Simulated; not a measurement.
# Cu27CO2 slab, Cu27 slab: relaxing the atoms and nudged elastic band, part 2 of 3

Aim: for Cu27CO2 slab, Cu27 slab, 4 runs in a chain (relaxing the atoms and nudged elastic band).

DFT PBE, scalar-relativistic, plane waves, PAW. The steps go on from the part before.

## Step 4: Relaxing the atoms: Cu27 slab

The input, input.yaml:

```yaml
crystal:
  lattice:
    - [7.668573042, 0.0, 0.0]
    - [0.0, 7.668573042, 0.0]
    - [0.0, 0.0, 20.615]
  atoms:
    - { symbol: Cu, position: [0.0, 0.0, 0.4123211254] }
    - { symbol: Cu, position: [0.3333333333, 0.0, 0.4123211254] }
    - { symbol: Cu, position: [0.6666666667, 0.0, 0.4123211254] }
    - { symbol: Cu, position: [0.0, 0.3333333333, 0.4123211254] }
    - { symbol: Cu, position: [0.3333333333, 0.3333333333, 0.4123211254] }
    - { symbol: Cu, position: [0.6666666667, 0.3333333333, 0.4123211254] }
    - { symbol: Cu, position: [0.0, 0.6666666667, 0.4123211254] }
    - { symbol: Cu, position: [0.3333333333, 0.6666666667, 0.4123211254] }
    - { symbol: Cu, position: [0.6666666667, 0.6666666667, 0.4123211254] }
    - { symbol: Cu, position: [0.1666666667, 0.1666666667, 0.5] }
    - { symbol: Cu, position: [0.5, 0.1666666667, 0.5] }
    - { symbol: Cu, position: [0.8333333333, 0.1666666667, 0.5] }
    - { symbol: Cu, position: [0.1666666667, 0.5, 0.5] }
    - { symbol: Cu, position: [0.5, 0.5, 0.5] }
    - { symbol: Cu, position: [0.8333333333, 0.5, 0.5] }
    - { symbol: Cu, position: [0.1666666667, 0.8333333333, 0.5] }
    - { symbol: Cu, position: [0.5, 0.8333333333, 0.5] }
    - { symbol: Cu, position: [0.8333333333, 0.8333333333, 0.5] }
    - { symbol: Cu, position: [0.0, 0.0, 0.5876788746] }
    - { symbol: Cu, position: [0.3333333333, 0.0, 0.5876788746] }
    - { symbol: Cu, position: [0.6666666667, 0.0, 0.5876788746] }
    - { symbol: Cu, position: [0.0, 0.3333333333, 0.5876788746] }
    - { symbol: Cu, position: [0.3333333333, 0.3333333333, 0.5876788746] }
    - { symbol: Cu, position: [0.6666666667, 0.3333333333, 0.5876788746] }
    - { symbol: Cu, position: [0.0, 0.6666666667, 0.5876788746] }
    - { symbol: Cu, position: [0.3333333333, 0.6666666667, 0.5876788746] }
    - { symbol: Cu, position: [0.6666666667, 0.6666666667, 0.5876788746] }
scf:
  occupations: { method: gaussian, width: 0.1 }
output:
  forces: true
hamiltonian:
  xc: pbe
kpoints:
  mp_grid: { grid: [3, 3, 1] }
efield:
  axis: 3
  dipole_correction: true
relax:
  f_tol: 0.02
  max_steps: 80
  constraints: [{ sites: [0, 1, 2, 3, 4, 5, 6, 7, 8] }]
```

Run with:

```console
$ dft run input.yaml --threads 8 --pin off --max-ram 18432MiB --backend cpu --events-out ev --progress --plain --runs-dir out
```

What it wrote:

```text
Warning: RAYON_NUM_THREADS=8 ignored (pool sized by the plan → 8); use --threads N
Engine: dft, x86_64-unknown-linux-gnu
Pseudopotentials: kind: paw
Pseudopotential: Cu, paw, valence charge 19, recommended cutoff 420 eV (normal), Cu.paw
Functional definition: PBE
  parameter kappa = 0.804
  parameter beta = 0.06672455060314922
  exchange = pbe_x(kappa = kappa, mu = beta*pi^2/3)
  correlation = pbe_c(beta = beta)
Crystal: 27 atoms, lattice volume = 1212.307 Å³
Basis set: ecut = 420 eV, 23641 PW (Γ), exchange–correlation on 108×108×288 points (8 copies of the dense FFT grid, shifted against one another)
Bands: 308, of which v1, the nominal top of the filled ones, is band 257 counted from 1 (256 counted from 0)
Symmetry: 72 space group operations
k-points: 3 of 9
Non-local potential: Cu, projectors of the file, l = 0: 3, l = 1: 2, l = 2: 3, l = 3: 1
PAW form: soft (Blöchl's): semilocal exchange-correlation on the pseudo side does not see the compensation charge
PAW one-centre angular grid: Cu, 590 points (default); XC on 64 Gauss nodes
Initial density: superposition of atomic densities (neutral atoms: chi_scale 0, normalization atom), corrected by the library's trained network
Initial wavefunctions: pseudopotential atomic-orbital guess
Functional: x = pbe(κ = 0.804, μ = 0.2195149727645171), c = pbe(β = 0.06672455060314922)
SCF iter   1: F=—  HF=-178868.749043 eV  |F-HF|=—  |Δ(HF+E_count)|=         —  Δρ=2.87e-3  dr2=2.24e-1  ethr=1.77e-3  p=-0.000 e·Å  D=-3.30e-14 V/Å  ΔV_dip=0.00 eV  dr2_dipole=2.70e-8  V_vac-E_F(+/−)=4.66/4.66 eV  ⟨swp⟩=7.0  Hψ=3867  notcnv=0  defer=47
efield: sawtooth ramp at fractional position 0.9500 (placed from the atoms, in the widest stretch of the axis that holds none; the zero of the levels goes with the place), width 0.1000; the density the first Hamiltonian is built on has a dipole p = -0.000 e·Å; the dipole correction subtracts the counter field D = -3.30e-14 V/Å, which shifts the + side's vacuum level by +0.00 eV against the − side's; the planar-averaged density in the ramp window peaks in size at 3.7e-5 e/Å³
preconditioner: auto → LDOS  [insulator: Δε(μ)=0.350 eV  Ē_g=7.541 eV  σ=0.100 eV  W_gap=0.52  n_scr=254 (ndim 8)  ℏωp=18.4 eV  f_vac=0.671  D(μ)=18.06/eV (n_scr^D=78)  ε∞_Penn≈6.9  β→1.0]
SCF iter   2: F=—  HF=-178868.774697 eV  |F-HF|=—  |Δ(HF+E_count)|=   2.57e-2  Δρ=4.13e-3  dr2=1.34e-1  ethr=4.36e-5  p=0.000 e·Å  D=8.53e-6 V/Å  ΔV_dip=-0.00 eV  dr2_dipole=1.91e-8  V_vac-E_F(+/−)=4.69/4.69 eV  ⟨swp⟩=2.7  Hψ=1516  notcnv=0  defer=102
SCF iter   3: F=—  HF=-178868.749920 eV  |F-HF|=—  |Δ(HF+E_count)|=   2.48e-2  Δρ=1.11e-3  dr2=1.66e-2  ethr=2.62e-5  p=0.000 e·Å  D=5.13e-6 V/Å  ΔV_dip=-0.00 eV  dr2_dipole=8.28e-9  V_vac-E_F(+/−)=4.69/4.69 eV  ⟨swp⟩=2.0  Hψ=1225  notcnv=0  defer=102
SCF iter   4: F=—  HF=-178868.752675 eV  |F-HF|=—  |Δ(HF+E_count)|=   2.75e-3  Δρ=1.06e-3  dr2=1.57e-2  ethr=3.24e-6  p=0.000 e·Å  D=3.38e-6 V/Å  ΔV_dip=-0.00 eV  dr2_dipole=1.32e-9  V_vac-E_F(+/−)=4.68/4.68 eV  ⟨swp⟩=2.0  Hψ=1245  notcnv=0  defer=102
SCF iter   5: F=—  HF=-178868.751322 eV  |F-HF|=—  |Δ(HF+E_count)|=   1.35e-3  Δρ=5.86e-4  dr2=4.04e-3  ethr=3.06e-6  p=0.000 e·Å  D=1.88e-6 V/Å  ΔV_dip=-0.00 eV  dr2_dipole=1.96e-10  V_vac-E_F(+/−)=4.70/4.70 eV  ⟨swp⟩=2.0  Hψ=1214  notcnv=0  defer=102
SCF iter   6: F=—  HF=-178868.752062 eV  |F-HF|=—  |Δ(HF+E_count)|=   7.39e-4  Δρ=1.71e-4  dr2=1.68e-4  ethr=7.88e-7  p=0.000 e·Å  D=8.41e-7 V/Å  ΔV_dip=-0.00 eV  dr2_dipole=3.36e-15  V_vac-E_F(+/−)=4.70/4.70 eV  ⟨swp⟩=2.0  Hψ=1224  notcnv=0  defer=102
SCF iter   7: F=—  HF=-178868.752243 eV  |F-HF|=—  |Δ(HF+E_count)|=   1.81e-4  Δρ=5.94e-5  dr2=3.21e-5  ethr=3.27e-8  p=0.000 e·Å  D=9.54e-7 V/Å  ΔV_dip=-0.00 eV  dr2_dipole=1.57e-10  V_vac-E_F(+/−)=4.71/4.71 eV  ⟨swp⟩=3.3  Hψ=1681  notcnv=0  defer=102
SCF iter   8: F=-178868.752274 eV  HF=-178868.752271 eV  |F-HF|=2.35e-6  |Δ(HF+E_count)|=   2.86e-5  Δρ=2.54e-5  dr2=5.59e-6  ethr=1.95e-9  p=0.000 e·Å  D=3.24e-7 V/Å  ΔV_dip=-0.00 eV  dr2_dipole=4.37e-11  V_vac-E_F(+/−)=4.71/4.71 eV  ⟨swp⟩=4.7  Hψ=3007  notcnv=0
SCF 1 converged in 8 iterations: F = -178868.752274 eV  dr2 = 5.59e-6
relax step   1: F+E_penalty+E_count = -178868.75227366 eV  Δ(F+E_penalty+E_count) = +0.000e0 eV  max|allowed force component| = 1.367e-1 eV/Å  Δτ_max = 0.0000 Å  (8 SCF iters, dr2 threshold 1.00e-5 eV, accepted)
Initial density: handed on by an earlier stage of this run
Initial wavefunctions: those handed on with the density
iter 1 solved again at ethr=5.54e-6 eV; its pass at ethr=3.10e-3 eV (dr2=2.84e-2 eV) is discarded
SCF iter   1: F=—  HF=-178868.788864 eV  |F-HF|=—  |Δ(HF+E_count)|=         —  Δρ=1.98e-3  dr2=2.74e-2  ethr=5.54e-6  p=-0.000 e·Å  D=-3.46e-6 V/Å  ΔV_dip=0.00 eV  dr2_dipole=2.93e-4  V_vac-E_F(+/−)=4.70/4.70 eV  ⟨swp⟩=3.0  Hψ=2899  notcnv=0  defer=127
efield: sawtooth ramp at fractional position 0.9500 (handed on by an earlier solve), width 0.1000; the density the first Hamiltonian is built on has a dipole p = -0.000 e·Å; the dipole correction subtracts the counter field D = -3.46e-6 V/Å, which shifts the + side's vacuum level by +0.00 eV against the − side's; the planar-averaged density in the ramp window peaks in size at 2.9e-5 e/Å³
preconditioner: auto → LDOS  [insulator: Δε(μ)=0.351 eV  Ē_g=7.643 eV  σ=0.100 eV  W_gap=0.50  n_scr=254 (ndim 8)  ℏωp=18.4 eV  f_vac=0.671  D(μ)=17.74/eV (n_scr^D=74)  ε∞_Penn≈6.8  β→1.0]
SCF iter   2: F=—  HF=-178868.786199 eV  |F-HF|=—  |Δ(HF+E_count)|=   2.66e-3  Δρ=2.18e-3  dr2=4.10e-2  ethr=5.34e-6  p=-0.008 e·Å  D=-1.18e-3 V/Å  ΔV_dip=0.02 eV  dr2_dipole=3.02e-3  V_vac-E_F(+/−)=4.72/4.70 eV  ⟨swp⟩=2.0  Hψ=1540  notcnv=0  defer=127
SCF iter   3: F=—  HF=-178868.781748 eV  |F-HF|=—  |Δ(HF+E_count)|=   4.45e-3  Δρ=1.55e-3  dr2=2.04e-2  ethr=5.34e-6  p=-0.001 e·Å  D=-1.30e-4 V/Å  ΔV_dip=0.00 eV  dr2_dipole=9.32e-4  V_vac-E_F(+/−)=4.70/4.69 eV  ⟨swp⟩=2.0  Hψ=1515  notcnv=0  defer=127
SCF iter   4: F=—  HF=-178868.778495 eV  |F-HF|=—  |Δ(HF+E_count)|=   3.25e-3  Δρ=5.52e-4  dr2=3.62e-3  ethr=3.98e-6  p=-0.001 e·Å  D=-1.49e-4 V/Å  ΔV_dip=0.00 eV  dr2_dipole=3.94e-4  V_vac-E_F(+/−)=4.70/4.70 eV  ⟨swp⟩=2.0  Hψ=1116  notcnv=0  defer=127
SCF iter   5: F=—  HF=-178868.778145 eV  |F-HF|=—  |Δ(HF+E_count)|=   3.50e-4  Δρ=2.37e-4  dr2=5.58e-4  ethr=7.05e-7  p=-0.001 e·Å  D=-1.26e-4 V/Å  ΔV_dip=0.00 eV  dr2_dipole=5.79e-5  V_vac-E_F(+/−)=4.70/4.70 eV  ⟨swp⟩=2.0  Hψ=1237  notcnv=0  defer=127
SCF iter   6: F=—  HF=-178868.779078 eV  |F-HF|=—  |Δ(HF+E_count)|=   9.33e-4  Δρ=7.47e-5  dr2=8.57e-5  ethr=1.09e-7  p=-0.000 e·Å  D=-3.50e-5 V/Å  ΔV_dip=0.00 eV  dr2_dipole=1.20e-5  V_vac-E_F(+/−)=4.70/4.70 eV  ⟨swp⟩=2.3  Hψ=1269  notcnv=0  defer=127
SCF iter   7: F=—  HF=-178868.779096 eV  |F-HF|=—  |Δ(HF+E_count)|=   1.84e-5  Δρ=1.84e-5  dr2=4.18e-6  ethr=1.67e-8  p=-0.000 e·Å  D=-1.69e-5 V/Å  ΔV_dip=0.00 eV  dr2_dipole=6.39e-7  V_vac-E_F(+/−)=4.70/4.70 eV  ⟨swp⟩=2.0  Hψ=1189  notcnv=0  defer=127
SCF iter   8: F=-178868.779107 eV  HF=-178868.779105 eV  |F-HF|=2.50e-6  |Δ(HF+E_count)|=   8.62e-6  Δρ=6.66e-6  dr2=5.73e-7  ethr=2.28e-10  p=-0.000 e·Å  D=-7.40e-6 V/Å  ΔV_dip=0.00 eV  dr2_dipole=5.18e-8  V_vac-E_F(+/−)=4.70/4.70 eV  ⟨swp⟩=4.7  Hψ=3217  notcnv=0
SCF 2 converged in 8 iterations: F = -178868.779107 eV  dr2 = 5.73e-7
relax step   2: F+E_penalty+E_count = -178868.77910732 eV  Δ(F+E_penalty+E_count) = -2.683e-2 eV  max|allowed force component| = 8.536e-2 eV/Å  Δτ_max = 0.0268 Å  (8 SCF iters, dr2 threshold 1.17e-6 eV, accepted)
SCF iter   1: F=—  HF=-178868.823662 eV  |F-HF|=—  |Δ(HF+E_count)|=         —  Δρ=3.36e-3  dr2=8.25e-2  ethr=1.45e-4  p=-0.000 e·Å  D=-1.18e-5 V/Å  ΔV_dip=0.00 eV  dr2_dipole=1.86e-3  V_vac-E_F(+/−)=4.68/4.68 eV  ⟨swp⟩=5.3  Hψ=2365  notcnv=0  defer=126
efield: sawtooth ramp at fractional position 0.9500 (handed on by an earlier solve), width 0.1000; the density the first Hamiltonian is built on has a dipole p = -0.000 e·Å; the dipole correction subtracts the counter field D = -1.18e-5 V/Å, which shifts the + side's vacuum level by +0.00 eV against the − side's; the planar-averaged density in the ramp window peaks in size at 2.6e-5 e/Å³
preconditioner: auto → LDOS  [metal: Δε(μ)=0.060 eV  Ē_g=7.568 eV  σ=0.100 eV  W_gap=0.31  n_scr=254 (ndim 8)  ℏωp=18.4 eV  f_vac=0.673  D(μ)=16.33/eV (n_scr^D=74)  β→1.0]
SCF iter   2: F=—  HF=-178868.821012 eV  |F-HF|=—  |Δ(HF+E_count)|=   2.65e-3  Δρ=4.07e-3  dr2=1.30e-1  ethr=1.61e-5  p=-0.011 e·Å  D=-1.57e-3 V/Å  ΔV_dip=0.03 eV  dr2_dipole=5.44e-3  V_vac-E_F(+/−)=4.71/4.68 eV  ⟨swp⟩=2.0  Hψ=1835  notcnv=0  defer=127
SCF iter   3: F=—  HF=-178868.802668 eV  |F-HF|=—  |Δ(HF+E_count)|=   1.83e-2  Δρ=2.35e-3  dr2=4.84e-2  ethr=1.61e-5  p=-0.001 e·Å  D=-1.63e-4 V/Å  ΔV_dip=0.00 eV  dr2_dipole=2.50e-3  V_vac-E_F(+/−)=4.68/4.67 eV  ⟨swp⟩=2.0  Hψ=1540  notcnv=0  defer=127
SCF iter   4: F=—  HF=-178868.795136 eV  |F-HF|=—  |Δ(HF+E_count)|=   7.53e-3  Δρ=8.16e-4  dr2=8.04e-3  ethr=9.43e-6  p=-0.001 e·Å  D=-1.87e-4 V/Å  ΔV_dip=0.00 eV  dr2_dipole=8.88e-4  V_vac-E_F(+/−)=4.68/4.68 eV  ⟨swp⟩=2.0  Hψ=1134  notcnv=0  defer=127
SCF iter   5: F=—  HF=-178868.794489 eV  |F-HF|=—  |Δ(HF+E_count)|=   6.47e-4  Δρ=3.68e-4  dr2=1.24e-3  ethr=1.57e-6  p=-0.001 e·Å  D=-1.87e-4 V/Å  ΔV_dip=0.00 eV  dr2_dipole=1.14e-4  V_vac-E_F(+/−)=4.68/4.68 eV  ⟨swp⟩=2.0  Hψ=1244  notcnv=0  defer=127
SCF iter   6: F=—  HF=-178868.794287 eV  |F-HF|=—  |Δ(HF+E_count)|=   2.03e-4  Δρ=9.34e-5  dr2=1.51e-4  ethr=2.43e-7  p=-0.001 e·Å  D=-8.70e-5 V/Å  ΔV_dip=0.00 eV  dr2_dipole=2.61e-5  V_vac-E_F(+/−)=4.68/4.68 eV  ⟨swp⟩=2.0  Hψ=1229  notcnv=0  defer=127
SCF iter   7: F=—  HF=-178868.795259 eV  |F-HF|=—  |Δ(HF+E_count)|=   9.72e-4  Δρ=3.19e-5  dr2=1.08e-5  ethr=2.94e-8  p=-0.000 e·Å  D=-6.55e-5 V/Å  ΔV_dip=0.00 eV  dr2_dipole=2.14e-6  V_vac-E_F(+/−)=4.68/4.68 eV  ⟨swp⟩=2.0  Hψ=1210  notcnv=0  defer=127
SCF iter   8: F=—  HF=-178868.795278 eV  |F-HF|=—  |Δ(HF+E_count)|=   1.90e-5  Δρ=1.21e-5  dr2=1.80e-6  ethr=2.11e-9  p=-0.000 e·Å  D=-4.74e-5 V/Å  ΔV_dip=0.00 eV  dr2_dipole=3.30e-7  V_vac-E_F(+/−)=4.68/4.68 eV  ⟨swp⟩=2.7  Hψ=1240  notcnv=0  defer=127
SCF iter   9: F=-178868.795286 eV  HF=-178868.795287 eV  |F-HF|=8.94e-8  |Δ(HF+E_count)|=   8.48e-6  Δρ=5.95e-6  dr2=3.43e-7  ethr=8.88e-11  p=-0.000 e·Å  D=-3.03e-5 V/Å  ΔV_dip=0.00 eV  dr2_dipole=3.01e-8  V_vac-E_F(+/−)=4.68/4.68 eV  ⟨swp⟩=5.0  Hψ=3397  notcnv=0
SCF 3 converged in 9 iterations: F = -178868.795286 eV  dr2 = 3.43e-7
relax step   3: F+E_penalty+E_count = -178868.79528641 eV  Δ(F+E_penalty+E_count) = -1.618e-2 eV  max|allowed force component| = 5.175e-3 eV/Å  Δτ_max = 0.0440 Å  (9 SCF iters, dr2 threshold 4.55e-7 eV, accepted)
iter 1 solved again at ethr=6.67e-11 eV; its pass at ethr=3.10e-3 eV (dr2=3.42e-7 eV) is discarded
SCF iter   1: F=—  HF=-178868.795279 eV  |F-HF|=—  |Δ(HF+E_count)|=         —  Δρ=5.99e-6  dr2=3.43e-7  ethr=6.67e-11  p=-0.000 e·Å  D=-3.03e-5 V/Å  ΔV_dip=0.00 eV  dr2_dipole=2.95e-8  V_vac-E_F(+/−)=4.68/4.68 eV  ⟨swp⟩=1.0  Hψ=2313  notcnv=0  defer=114
efield: sawtooth ramp at fractional position 0.9500 (handed on by an earlier solve), width 0.1000; the density the first Hamiltonian is built on has a dipole p = -0.000 e·Å; the dipole correction subtracts the counter field D = -3.03e-5 V/Å, which shifts the + side's vacuum level by +0.00 eV against the − side's; the planar-averaged density in the ramp window peaks in size at 2.6e-5 e/Å³
preconditioner: auto → LDOS  [metal: Δε(μ)=0.058 eV  Ē_g=7.551 eV  σ=0.100 eV  W_gap=0.30  n_scr=254 (ndim 8)  ℏωp=18.4 eV  f_vac=0.673  D(μ)=16.31/eV (n_scr^D=74)  β→1.0]
SCF iter   2: F=—  HF=-178868.795287 eV  |F-HF|=—  |Δ(HF+E_count)|=   7.84e-6  Δρ=1.49e-5  dr2=1.58e-6  ethr=6.67e-11  p=-0.000 e·Å  D=-2.02e-5 V/Å  ΔV_dip=0.00 eV  dr2_dipole=3.36e-9  V_vac-E_F(+/−)=4.68/4.68 eV  ⟨swp⟩=3.0  Hψ=1634  notcnv=0  defer=114
SCF iter   3: F=—  HF=-178868.795287 eV  |F-HF|=—  |Δ(HF+E_count)|=   9.15e-8  Δρ=4.61e-6  dr2=1.73e-7  ethr=6.67e-11  p=-0.000 e·Å  D=-1.51e-5 V/Å  ΔV_dip=0.00 eV  dr2_dipole=8.13e-9  V_vac-E_F(+/−)=4.68/4.68 eV  ⟨swp⟩=2.7  Hψ=1622  notcnv=0  defer=114
SCF iter   4: F=-178868.795287 eV  HF=-178868.795287 eV  |F-HF|=1.98e-8  |Δ(HF+E_count)|=   3.17e-9  Δρ=1.50e-6  dr2=2.52e-8  ethr=1.95e-11  p=-0.000 e·Å  D=-1.37e-5 V/Å  ΔV_dip=0.00 eV  dr2_dipole=4.37e-9  V_vac-E_F(+/−)=4.68/4.68 eV  ⟨swp⟩=3.0  Hψ=3284  notcnv=0
SCF 4 converged in 4 iterations: F = -178868.795287 eV  dr2 = 2.52e-8
relax step   4: F+E_penalty+E_count = -178868.79528667 eV  Δ(F+E_penalty+E_count) = -2.561e-7 eV  max|allowed force component| = 5.275e-3 eV/Å  Δτ_max = 0.0000 Å  (4 SCF iters, accepted)
SCF converged after 4 iterations
Free energy (F): -178868.795287 eV
Harris-Foulkes:  -178868.795287 eV  (|F-HF|=1.98e-8)
Internal energy: -178868.713757 eV  (E = F + TS)
E sigma→0 (E₀):  -178868.754522 eV
Entropy (-TS):   -0.081530 eV (-3.020 meV/atom)
Fermi energy:    0.986088 eV
Dipole field:    D = 0.000022 V/Å  (p = 0.000150 e·Å, saw-weighted, corrected)
Work function:   Φ+ = 4.6821 eV   Φ− = 4.6826 eV
Levels:          The Fermi level and band energies are counted from a zero that moves with the ramp; work functions are not
--- Per-component energies (eV) ---
  E_band       = -17598.657137
  E_kinetic    = 8088.030443
  E_local      = -897673.820346  (includes V_loc(G=0)·N_el)
  E_nonlocal   = 10595.251298
  E_hartree    = 438398.230213
  E_xc         = -2391.045679
  E_vxc        = -3083.022423  (∫ρ·V_xc dr)
  E_paw        = -44963.272663  (= ΣΔE_a)
  E_vpaw       = -12321.553861  (= ΣTr[D̂ρ^β])
  E_aug_tail   = 0.007771  (compensation charges beyond the density's cutoff)
  E_efield     = 0.000000  (sawtooth field / dipole correction)
  E_vefield    = 0.000407  (∫n·V_field dr)
  E_ewald      = 309077.905206
  E_smearing   = -0.081530  (= −TS)
  E_closure    = -0.000000  (closes the sum)
  Σ components = -178868.795287   (vs F -178868.795287, Δ=0.00e0)
--- Forces (eV/Å), atoms counted from 1 ---
  atom   1  Cu     0.00000000     0.00000000    -0.00551356
  atom   2  Cu     0.00000000    -0.00000000    -0.00551356
  atom   3  Cu     0.00000000    -0.00000000    -0.00551356
  atom   4  Cu     0.00000000     0.00000000    -0.00551356
  atom   5  Cu     0.00000000     0.00000000    -0.00551356
  atom   6  Cu     0.00000000     0.00000000    -0.00551356
  atom   7  Cu     0.00000000     0.00000000    -0.00551356
  atom   8  Cu    -0.00000000     0.00000000    -0.00551356
  atom   9  Cu     0.00000000     0.00000000    -0.00551356
  atom  10  Cu    -0.00000000     0.00000000     0.00023171
  atom  11  Cu     0.00000000    -0.00000000     0.00023171
  atom  12  Cu    -0.00000000     0.00000000     0.00023171
  atom  13  Cu     0.00000000    -0.00000000     0.00023171
  atom  14  Cu     0.00000000     0.00000000     0.00023171
  atom  15  Cu    -0.00000000     0.00000000     0.00023171
  atom  16  Cu    -0.00000000    -0.00000000     0.00023171
  atom  17  Cu     0.00000000     0.00000000     0.00023171
  atom  18  Cu    -0.00000000     0.00000000     0.00023171
  atom  19  Cu    -0.00000000    -0.00000000     0.00527482
  atom  20  Cu     0.00000000     0.00000000     0.00527482
  atom  21  Cu     0.00000000    -0.00000000     0.00527482
  atom  22  Cu    -0.00000000    -0.00000000     0.00527482
  atom  23  Cu    -0.00000000     0.00000000     0.00527482
  atom  24  Cu     0.00000000    -0.00000000     0.00527482
  atom  25  Cu    -0.00000000     0.00000000     0.00527482
  atom  26  Cu    -0.00000000    -0.00000000     0.00527482
  atom  27  Cu     0.00000000    -0.00000000     0.00527482
  max |Σ_I F_I| component: 6.32e-5 eV/Å
--- Relaxed structure (4 steps of the walk, 4 accepted, 0 SCFs on fresh bases) ---
  F+E_penalty+E_count = -178868.79528667 eV   max|allowed force component| = 5.275e-3 eV/Å
  atoms:
    - { symbol: Cu, position: [0.0, 0.0, 0.4123211254] }
    - { symbol: Cu, position: [0.33333333333333337, 0.0, 0.4123211254] }
    - { symbol: Cu, position: [0.6666666666666667, 0.0, 0.4123211254] }
    - { symbol: Cu, position: [0.0, 0.33333333333333337, 0.4123211254] }
    - { symbol: Cu, position: [0.33333333333333337, 0.33333333333333337, 0.4123211254] }
    - { symbol: Cu, position: [0.6666666666666667, 0.33333333333333337, 0.4123211254] }
    - { symbol: Cu, position: [0.0, 0.6666666666666667, 0.4123211254] }
    - { symbol: Cu, position: [0.33333333333333337, 0.6666666666666667, 0.4123211254] }
    - { symbol: Cu, position: [0.6666666666666667, 0.6666666666666667, 0.4123211254] }
    - { symbol: Cu, position: [0.16666666666666666, 0.16666666666666666, 0.4982802907074511] }
    - { symbol: Cu, position: [0.5000000000000001, 0.16666666666666666, 0.4982802907074511] }
    - { symbol: Cu, position: [0.8333333333333334, 0.16666666666666666, 0.4982802907074511] }
    - { symbol: Cu, position: [0.16666666666666666, 0.5000000000000001, 0.4982802907074511] }
    - { symbol: Cu, position: [0.5000000000000001, 0.5000000000000001, 0.4982802907074511] }
    - { symbol: Cu, position: [0.8333333333333334, 0.5000000000000001, 0.4982802907074511] }
    - { symbol: Cu, position: [0.16666666666666666, 0.8333333333333334, 0.4982802907074511] }
    - { symbol: Cu, position: [0.5000000000000001, 0.8333333333333334, 0.4982802907074511] }
    - { symbol: Cu, position: [0.8333333333333334, 0.8333333333333334, 0.4982802907074511] }
    - { symbol: Cu, position: [-8.162238639414549e-35, -1.3690934469958163e-35, 0.5842424549402765] }
    - { symbol: Cu, position: [0.33333333333333337, -1.9533562555863876e-35, 0.5842424549402765] }
    - { symbol: Cu, position: [0.6666666666666667, -2.790508936551983e-36, 0.5842424549402765] }
    - { symbol: Cu, position: [-8.76394212885857e-35, 0.33333333333333337, 0.5842424549402765] }
    - { symbol: Cu, position: [0.33333333333333337, 0.33333333333333337, 0.5842424549402765] }
    - { symbol: Cu, position: [0.6666666666666667, 0.33333333333333337, 0.5842424549402765] }
    - { symbol: Cu, position: [-6.45305191577646e-35, 0.6666666666666667, 0.5842424549402765] }
    - { symbol: Cu, position: [0.33333333333333337, 0.6666666666666667, 0.5842424549402765] }
    - { symbol: Cu, position: [0.6666666666666667, 0.6666666666666667, 0.5842424549402765] }
```

Wall time 18 s (8 threads of AMD EPYC 9R45 (Zen 5), shared host); peak memory 4.4 GiB.

The steps of the relaxation:

| step | E - E(step 1) (eV/cell) | largest force component (eV/Å) |
| --- | --- | --- |
| 1 | 0.0000 | 0.1367 |
| 2 | -0.0268 | 0.0854 |
| 3 | -0.0430 | 0.0052 |
| 4 | -0.0430 | 0.0053 |

Step 1 is the start.

(Part 2 of 3 ends here.)
